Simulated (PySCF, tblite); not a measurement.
**C6H8NSe radical: geometry, infrared bands and EPR parameters**

Aim: predict the infrared bands and EPR parameters of C6H8NSe radical (`C=CC[C]1CC=N[Se]1`).

Programs: tblite 0.8.0 and PySCF 2.14.0, with density-fitted response routines of our own. Each step states its level of theory. These are calculated values for one molecule in the gas phase, unless marked as measured. Atoms count from 0, in the outputs and in this text.

**1. Starting geometry**

16 atoms, charge 0, multiplicity 2; geometry from: force field or distance geometry start.

Bonds of the start (Å): C0–C1 1.34, C1–C2 1.51, C2–C3 1.52, C3–C4 1.54, C4–C5 1.49, C5–N6 1.28, N6–Se7 1.86, Se7–C3 1.95, C0–H8 1.08, C0–H9 1.10, C1–H10 1.08, C2–H11 1.11, C2–H12 1.11, C4–H13 1.11, C4–H14 1.10, C5–H15 1.10.

**2. Geometry optimisation with GFN2-xTB**

Job settings and geometry (Å):

```
{"job": {"kind": "relax", "xc": "GFN2-xTB", "basis": "xTB"}, "charge": 0, "multiplicity": 2}
C     -2.263600    -1.291000     0.182000
C     -1.827500    -0.172800    -0.418000
C     -0.518600    -0.162300    -1.168600
C      0.668400    -0.381600    -0.252400
C      0.873100     0.730900     0.786600
C      2.336700     0.839800     1.033900
N      3.138400     0.307800     0.186500
Se     2.329700    -0.550400    -1.250100
H     -1.700800    -2.216700     0.137100
H     -3.219300    -1.275500     0.723900
H     -2.419400     0.728500    -0.355500
H     -0.557500    -0.958900    -1.944200
H     -0.424100     0.818600    -1.682700
H      0.515700     1.708200     0.388600
H      0.335600     0.493100     1.721200
H      2.725500     1.391300     1.900200
```

Run with:

```
OMP_NUM_THREADS=1 python probes_run.py task.json out
```

One launch serves the whole session: the jobs run in the order shown.

Log:

```text
step      E/eV     max force
  0    -623.00475    1.541
  1    -623.10888    1.107
  2    -623.19399    0.519
  3    -623.21851    0.366
  4    -623.22798    0.366
  5    -623.24489    0.406
  6    -623.26329    0.407
  7    -623.27622    0.277
  8    -623.28659    0.256
  9    -623.29626    0.280
 10    -623.30554    0.276
 11    -623.31395    0.243
 12    -623.32074    0.182
 13    -623.32569    0.154
 14    -623.32890    0.127
 15    -623.33098    0.124
 16    -623.33259    0.106
 17    -623.33389    0.104
 18    -623.33500    0.100
 19    -623.33600    0.071
 20    -623.33687    0.074
 21    -623.33765    0.088
 22    -623.33846    0.081
 23    -623.33944    0.105
 24    -623.34064    0.104
 25    -623.34193    0.104
 26    -623.34298    0.102
 27    -623.34366    0.071
 28    -623.34415    0.055
 29    -623.34458    0.051
 30    -623.34497    0.052
 31    -623.34535    0.060
 32    -623.34580    0.065
 33    -623.34648    0.064
 34    -623.34749    0.083
 35    -623.34869    0.088
 36    -623.34977    0.078
 37    -623.35061    0.061
 38    -623.35134    0.059
 39    -623.35207    0.071
 40    -623.35268    0.053
 41    -623.35314    0.055
 42    -623.35361    0.056
 43    -623.35425    0.082
 44    -623.35506    0.085
 45    -623.35587    0.080
 46    -623.35657    0.060
 47    -623.35722    0.067
 48    -623.35784    0.077
 49    -623.35828    0.047
 50    -623.35858    0.050
 51    -623.35881    0.044
 52    -623.35913    0.056
 53    -623.35941    0.056
 54    -623.35973    0.041
 55    -623.36000    0.051
 56    -623.36036    0.060
 57    -623.36091    0.084
 58    -623.36173    0.108
 59    -623.36262    0.089
 60    -623.36331    0.055
 61    -623.36370    0.106
 62    -623.36430    0.085
 63    -623.36494    0.082
 64    -623.36604    0.071
 65    -623.36676    0.060
 66    -623.36745    0.046
 67    -623.36788    0.045
 68    -623.36824    0.052
 69    -623.36853    0.042
 70    -623.36874    0.029
 71    -623.36893    0.031
 72    -623.36906    0.036
 73    -623.36936    0.048
 74    -623.36972    0.050
 75    -623.37024    0.065
 76    -623.37089    0.073
 77    -623.37179    0.080
 78    -623.37316    0.123
 79    -623.37542    0.218
 80    -623.37900    0.296
 81    -623.38434    0.286
 82    -623.39060    0.221
 83    -623.35761    1.309
 84    -623.39804    0.212
 85    -623.39855    0.178
 86    -623.40331    0.103
 87    -623.40427    0.367
 88    -623.40913    0.212
 89    -623.41110    0.139
 90    -623.41489    0.130
 91    -623.41692    0.306
 92    -623.41892    0.126
 93    -623.42076    0.096
 94    -623.42287    0.150
 95    -623.42386    0.153
 96    -623.42514    0.140
 97    -623.42703    0.152
 98    -623.42822    0.099
 99    -623.42930    0.069
100    -623.42956    0.126
101    -623.43044    0.054
102    -623.43075    0.056
103    -623.43130    0.063
104    -623.43216    0.064
105    -623.43279    0.073
106    -623.43344    0.073
107    -623.43392    0.059
108    -623.43431    0.045
109    -623.43457    0.059
110    -623.43479    0.047
111    -623.43501    0.040
112    -623.43527    0.047
113    -623.43555    0.055
114    -623.43575    0.043
115    -623.43588    0.021
116    -623.43595    0.016
117    -623.43600    0.017
118    -623.43603    0.020
119    -623.43607    0.023
120    -623.43612    0.025
121    -623.43620    0.027
122    -623.43629    0.024
123    -623.43637    0.023
124    -623.43645    0.022
125    -623.43653    0.018
126    -623.43659    0.014
127    -623.43662    0.013
128    -623.43665    0.015
129    -623.43670    0.018
130    -623.43676    0.021
131    -623.43683    0.023
132    -623.43689    0.021
133    -623.43694    0.024
134    -623.43702    0.026
135    -623.43714    0.027
136    -623.43731    0.037
137    -623.43751    0.039
138    -623.43771    0.032
139    -623.43788    0.034
140    -623.43807    0.030
141    -623.43828    0.049
142    -623.43852    0.057
143    -623.43875    0.038
144    -623.43891    0.037
145    -623.43903    0.043
146    -623.43911    0.022
147    -623.43920    0.019
148    -623.43926    0.022
149    -623.43931    0.015
150    -623.43934    0.007
```

Relaxation path: (not every step is listed)

```
step  energy from step 0 (eV)  largest force (eV/Å)
   0                   0.0000                1.5406
   1                  -0.1041                1.1072
   2                  -0.1892                0.5186
   3                  -0.2138                0.3657
   4                  -0.2232                0.3657
   5                  -0.2401                0.4056
   6                  -0.2585                0.4074
   7                  -0.2715                0.2774
   8                  -0.2818                0.2557
  21                  -0.3329                0.0882
  34                  -0.3427                0.0834
  47                  -0.3525                0.0672
  60                  -0.3586                0.0552
  73                  -0.3646                0.0477
  86                  -0.3986                0.1033
  99                  -0.4246                0.0694
 112                  -0.4305                0.0466
 125                  -0.4318                0.0181
 138                  -0.4330                0.0318
 145                  -0.4343                0.0426
 146                  -0.4344                0.0225
 147                  -0.4345                0.0193
 148                  -0.4345                0.0221
 149                  -0.4346                0.0150
 150                  -0.4346                0.0075
```

Distances of close pairs at the start and the end, largest changes first:

```
  bond  before (Å)  after (Å)  change (Å)
C3–Se7       1.945      1.874      -0.071
N6–Se7       1.859      1.817      -0.042
 C3–C4       1.536      1.501      -0.035
 C0–H9       1.099      1.077      -0.022
 C2–C3       1.515      1.493      -0.022
 C0–C1       1.342      1.320      -0.021
C2–H11       1.112      1.092      -0.020
C2–H12       1.111      1.094      -0.018
```

The next job starts from the end point, and lists it.

**3. Harmonic vibrations with GFN2-xTB**

Job settings and geometry (Å):

```
{"job": {"kind": "ir", "xc": "GFN2-xTB", "basis": "xTB"}, "charge": 0, "multiplicity": 2}
C     -2.139381    -1.675046    -0.065362
C     -1.676145    -0.439156    -0.105236
C     -0.708697     0.058555    -1.144045
C      0.655657     0.160335    -0.545139
C      1.054037     1.280328     0.370738
C      2.298676     0.824088     1.061044
N      2.749983    -0.351518     0.903790
Se     1.723940    -1.344157    -0.219444
H     -1.883271    -2.399189    -0.821700
H     -2.792823    -2.015184     0.719806
H     -1.935832     0.272298     0.667620
H     -0.692796    -0.634216    -1.988181
H     -1.017381     1.045490    -1.500434
H      1.238956     2.208843    -0.187200
H      0.284496     1.524127     1.119755
H      2.832983     1.493346     1.722576
```

Log:

```text
mode    cm-1     km/mol
  1      45.0      0.04
  2      46.9      0.70
  3      88.7      1.52
  4     174.9      7.63
  5     232.2      0.11
  6     329.6     13.77
  7     390.3      3.73
  8     401.3      9.47
  9     421.2      0.10
 10     529.7      8.63
 11     548.9      9.09
 12     671.5     11.22
 13     744.2      8.15
 14     757.7     10.69
 15     882.7     13.60
 16     886.2      6.55
 17     899.6      1.29
 18     939.9      1.66
 19     970.4     26.91
 20    1009.8      9.68
 21    1021.3      2.54
 22    1059.8      1.43
 23    1107.7     12.30
 24    1177.6      3.18
 25    1206.4      6.25
 26    1232.0     15.65
 27    1258.5      1.58
 28    1272.4     29.62
 29    1290.8      8.00
 30    1407.5      2.21
 31    1423.1      9.62
 32    1452.2      1.75
 33    1610.5     64.97
 34    1698.0     28.09
 35    2813.9     20.20
 36    2879.0     36.84
 37    2946.0     36.64
 38    2970.3     18.57
 39    3044.5     20.36
 40    3055.0     32.26
 41    3096.8     15.06
 42    3123.9     45.98
```

The strongest bands and the atoms that carry them (share of the mass-weighted mode):

```
cm⁻¹  km/mol                                 atoms
 970    26.9   C4 20 %, C5 12 %, C2 11 %, H14 10 %
1272    29.6  C4 33 %, C3 22 %, H13 14 %, H14 14 %
1610    65.0                      C5 58 %, N6 38 %
1698    28.1                      C1 50 %, C0 42 %
2879    36.8                    H13 77 %, H14 19 %
2946    36.6                              H12 93 %
3055    32.3                              H10 91 %
3124    46.0                      H9 64 %, H8 25 %
```

**4. g tensor and hyperfine couplings: B3LYP/def2-TZVP-core+pcH-1**

The job, as its differences from that of step 3:

```diff
@@ -1,2 +1,2 @@
-{"job": {"kind": "ir", "xc": "GFN2-xTB", "basis": "xTB"}, "charge": 0, "multiplicity": 2}
+{"job": {"kind": "epr", "basis": "pcH-1"}, "charge": 0, "multiplicity": 2}
 C     -2.139381    -1.675046    -0.065362
```

Level: UKS B3LYP, def2-TZVP-core on Se, pcH-1 on C H N, non-relativistic, mean-field spin-orbit, GIAO.

Log:

```text
UKS, coarse grid
  cycle   1  E = -2689.63219266  |g| = 1.50e+00
  cycle   2  E = -2689.57534111  |g| = 7.95e-01
  cycle   3  E = -2689.63215757  |g| = 5.27e-01
  cycle   4  E = -2689.72245769  |g| = 1.46e-01
  cycle   5  E = -2689.73144557  |g| = 3.02e-02
  cycle   6  E = -2689.73176724  |g| = 1.76e-02
  cycle   7  E = -2689.73193666  |g| = 5.54e-03
  cycle   8  E = -2689.73195273  |g| = 2.19e-03
  cycle   9  E = -2689.73195585  |g| = 1.43e-03
  cycle  10  E = -2689.73195589  |g| = 2.25e-04
UKS, final grid
  cycle   1  E = -2689.73198575  |g| = 2.16e-04
  cycle   2  E = -2689.73198572  |g| = 3.28e-04
  cycle   3  E = -2689.73198577  |g| = 5.82e-05
  cycle   4  E = -2689.73198577  |g| = 3.41e-05
  cycle   5  E = -2689.73198577  |g| = 1.70e-05
E = -2689.73198577 Eh   <S^2> = 0.7558 (exact 0.7500)
g shifts (ppm)      1          2          3
  rmc          -166       -166       -166
  gc             34        -10         24
  oz_so      -12517       -708      21713
  total      -12644       -884      21576
hyperfine (MHz)  atom isotope    a_iso     a_fc   dipolar eigenvalues
    0   13C       1.98       2.00     -2.41     -1.37      3.79
    1   13C      46.74      46.75     -5.27     -3.95      9.22
    2   13C     -19.21     -19.27     -2.05     -0.68      2.74
    3   13C     143.44     141.59    -70.84    -68.91    139.75
    4   13C     -26.90     -26.90     -2.04     -0.61      2.65
    5   13C       4.94       4.90     -4.82     -1.90      6.73
    6   14N      -1.65      -1.58     -2.06      0.95      1.11
    7  77Se       2.67      15.86    -96.72    -58.28    155.01
    8    1H       0.71       0.70     -1.55     -0.24      1.79
    9    1H       3.09       3.08     -1.68     -0.86      2.54
   10    1H      -1.74      -1.72     -3.24     -1.36      4.60
   11    1H      25.59      25.50     -4.63     -3.86      8.50
   12    1H      24.54      24.54     -4.63     -4.06      8.69
   13    1H     111.06     111.04     -4.64     -3.92      8.56
   14    1H     128.75     128.74     -3.79     -2.64      6.44
   15    1H      -4.22      -4.24     -2.74     -1.49      4.23
```

Run time: 4.2 min. Hardware: 1 thread of Arm Neoverse V1, shared host; peak memory 1.4 GiB.

Principal g values 1.98968, 2.00144, 2.02390; g(iso) = 2.00500, against 2.00232 for a free electron.

Hyperfine couplings; where a row names several nuclei, a(iso) is their mean (it holds for fast rotation or exchange) and the dipolar term the largest among them:

```
  nuclei  isotope  a(iso) (MHz)  a(iso) (G, at g = 2.0023)  largest dipolar term (MHz)
      C3      13C         143.4                       51.2                       139.7
H13, H14       1H         119.9                       42.8                         8.6
      C1      13C          46.7                       16.7                         9.2
      C4      13C         -26.9                       -9.6                         2.7
H11, H12       1H          25.1                        8.9                         8.7
      C2      13C         -19.2                       -6.9                         2.7
      C5      13C           4.9                        1.8                         6.7
     H15       1H          -4.2                       -1.5                         4.2
      H9       1H           3.1                        1.1                         2.5
     Se7     77Se           2.7                        1.0                       155.0
      C0      13C           2.0                        0.7                         3.8
     H10       1H          -1.7                       -0.6                         4.6
      N6      14N          -1.7                       -0.6                        -2.1
      H8       1H           0.7                        0.3                         1.8
```

Mulliken spin populations:

C0 0.03; C1 0.02; C2 -0.05; C3 0.82; C4 -0.08; C5 0.05; N6 -0.03; Se7 0.12; H8 0.00; H9 0.00; H10 0.00; H11 0.01; H12 0.01; H13 0.04; H14 0.06; H15 0.00

In first order the couplings over 0.8 MHz of 1H, 14N give 216 distinct lines over 107.9 G, if the averaged nuclei exchange fast; the same motion can average rows kept apart here too.

The fields below are evaluated on a grid from the run's orbitals.

ELF in a plane through or near 4 of the atoms.

Ten even steps from ' ' (0.00) to '@' (0.99):
```
                                                        
                                                        
                                                        
                                                        
                ::::                                    
              ::++++::..                                
              --****++--..        ::::----::            
              ..++**####==    ..==++++++****--          
        ::--....====..**++..  --**..==%%%%**==..        
      ::%%@@%%++##%%==++++::  --==**++@@##**==..        
      ==@@@@@@++::%%**------  ::**##@@----++--..        
      ::%%@@@@--==++::  ..::  ..**%%##++::**--          
          ..::++%%%%--..::--..  ::********++..          
            ::**####==::++**--    --======::            
          ..**%%%%##==::**%%**..    ......              
          ::##@@%%**::::**%%##::                        
          ..++####--  ..==####--                        
              ....      ..--::                          
                                                        
                                                        
```
The map spans 12.3 Å across and 8.9 Å up, centred on the molecule. Atoms in the plane (x, y in Å): C0 (2.6, -0.5), C1 (1.6, 0.4), C4 (-1.6, 0.6), C5 (-2.6, -0.5).

log10 of the density (e/Å³) in the same plane.

Values, 10 rows by 14 columns:
```
-4.0 -4.0 -4.0 -4.0 -4.0 -4.0 -4.0 -4.0 -4.0 -4.0 -4.0 -4.0 -4.0 -4.0
-4.0 -4.0 -4.0 -4.0 -3.7 -3.6 -3.9 -3.8 -3.8 -4.0 -4.0 -4.0 -4.0 -4.0
-4.0 -4.0 -4.0 -2.9 -2.1 -2.0 -2.4 -2.4 -2.3 -2.5 -3.0 -4.0 -4.0 -4.0
-4.0 -4.0 -3.4 -2.1 -1.0 -0.6 -1.2 -1.6 -1.2 -1.2 -1.8 -2.6 -4.0 -4.0
-4.0 -3.4 -2.1 -1.2 -0.4  0.5 -0.3 -1.0  0.1  0.1 -0.7 -1.6 -2.9 -4.0
-4.0 -2.9 -1.3  0.1  0.4 -0.1 -0.6 -1.0 -0.2  0.3  0.2 -1.0 -2.5 -4.0
-4.0 -3.2 -1.9 -0.6  0.2 -0.5 -1.0 -1.3 -1.3 -0.5 -0.2 -1.1 -2.7 -4.0
-4.0 -4.0 -2.6 -0.9  0.0 -0.6 -0.8 -1.3 -1.9 -1.7 -1.6 -2.2 -3.4 -4.0
-4.0 -4.0 -3.4 -1.7 -1.2 -1.5 -1.4 -1.8 -2.5 -2.9 -2.9 -3.4 -4.0 -4.0
-4.0 -4.0 -4.0 -3.6 -3.1 -2.9 -2.7 -2.9 -3.5 -4.0 -4.0 -4.0 -4.0 -4.0
```
The map spans 12.3 Å across and 8.9 Å up, centred on the molecule. Atoms in the plane (x, y in Å): C0 (2.6, -0.5), C1 (1.6, 0.4), C4 (-1.6, 0.6), C5 (-2.6, -0.5).

On the surface of density 0.002 e/bohr³ the electrostatic potential runs from -1.55 V near N6 to 1.07 V near H11.

The spin density lies nearest to C3 56 %; Se7 17 %.

**5. Outcome**

```
                                                                  quantity                 value
                                 strongest single infrared mode (GFN2-xTB)  1610 cm⁻¹, 65 km/mol
                                              zero-point energy (GFN2-xTB)         75.9 kcal/mol
                                                            g(iso) (B3LYP)               2.00500
                                                                      ⟨S²⟩    0.756 (exact 0.75)
                                        largest a(iso) (averaged by class)  13C on C3, 143.4 MHz
potential on the surface of density 0.002 e/bohr³, 1st and 99th percentile    -1.55 V and 1.07 V
```

What this shows: The optimisation took 150 steps and gained 0.435 eV; among the close pairs (by a distance rule), C3–Se7 changed most, from 1.945 to 1.874 Å. No mode is imaginary among the 42: a minimum at this level. The strongest single mode, at 1610 cm⁻¹, moves mainly C5 and N6. GFN2-xTB is a fitted tight-binding method: band positions and strengths are rough. Its intensities can rank the bands wrongly. C3 carries the largest spin population, 0.82 e. The isotropic g lies 2.7 ppt above the free-electron value. The hyperfine terms hold no scalar relativity, which the heavier nuclei need. The conformer search found further structures of the same energy, which may be mirror or relabelled copies of this one.
